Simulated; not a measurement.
# C3H4NS (charge -1), SMILES CC([S-])C#N: energies of removing a hydrogen

Run with the Python package of the program (0.2.0).

`bde.py`:
```python
'''X-H bond energies of C3H4NS(-) without relaxation.'''

import dft as az


def energy(molecule, charge=0, unpaired=0):
    calc = molecule.calculation().basis(gaussian='cc-pVDZ').functional('hf')
    if charge:
        calc = calc.charge(charge)
    if unpaired:
        calc = calc.spin('collinear', total=unpaired)
    report = calc.run(threads=1, backend='cpu').report
    if report['published_state_doubts']:
        print('  doubts:', report['published_state_doubts'])
    return report['free_energy_ev']

GEOMETRY = '''
C    -0.96910   -0.21240    0.20130
C     0.32030    0.48570   -0.23520
S     0.67310    1.86090    0.92960
C     1.44370   -0.48080   -0.24170
N     2.28000   -1.28850   -0.31080
H    -0.89300   -0.64300    1.20820
H    -1.20580   -1.03890   -0.48010
H    -1.82580    0.47230    0.19020
H     0.17650    0.84460   -1.26150
'''

def without(molecule, index):
    rest = az.Crystal.molecule()
    for i, site in enumerate(molecule.cartesian_sites):
        if i != index:
            rest = rest.atom(site.symbol, site.position_ang)
    return rest

mol = az.Crystal.molecule()
for line in GEOMETRY.strip().splitlines():
    symbol, *xyz = line.split()
    mol = mol.atom(symbol, [float(v) for v in xyz])

whole = energy(mol, -1)
hydrogen = energy(az.Crystal.molecule().atom('H', (0, 0, 0)), 0, 1)
print(f'E(molecule) = {whole:.5f} eV, E(H) = {hydrogen:.5f} eV')
for index in [7, 8]:
    radical = energy(without(mol, index), -1, 1)
    print(f'H{index}: homolysis {23.060548 * (radical + hydrogen - whole):.1f} kcal/mol')
    anion = energy(without(mol, index), -2)
    print(f'H{index}: loss of a proton {23.060548 * (anion - whole):.1f} kcal/mol')
```

Running `python bde.py` prints:
```text
E(molecule) = -15454.31938 eV, E(H) = -13.58606 eV
H7: homolysis 89.5 kcal/mol
H7: loss of a proton 528.6 kcal/mol
H8: homolysis 73.0 kcal/mol
H8: loss of a proton 514.8 kcal/mol
```

Total energies depend on the basis set; only differences at equal settings carry meaning. The geometry is a force-field or estimated start, not a minimum of this method, and the basis set is short of its limit. All parts are taken at fixed geometry, without zero-point energy. The expectation value of S² is noticeably off S(S+1) in at least one run, so that state is spin-contaminated. Hartree-Fock leaves correlation out, so bond, atomisation and ionisation energies come out well too low. Anions want diffuse functions, which this basis lacks. Hardware and time: 13 s on 1 thread of Arm Neoverse V1, with other jobs on the host, peak memory 0.25 GiB.
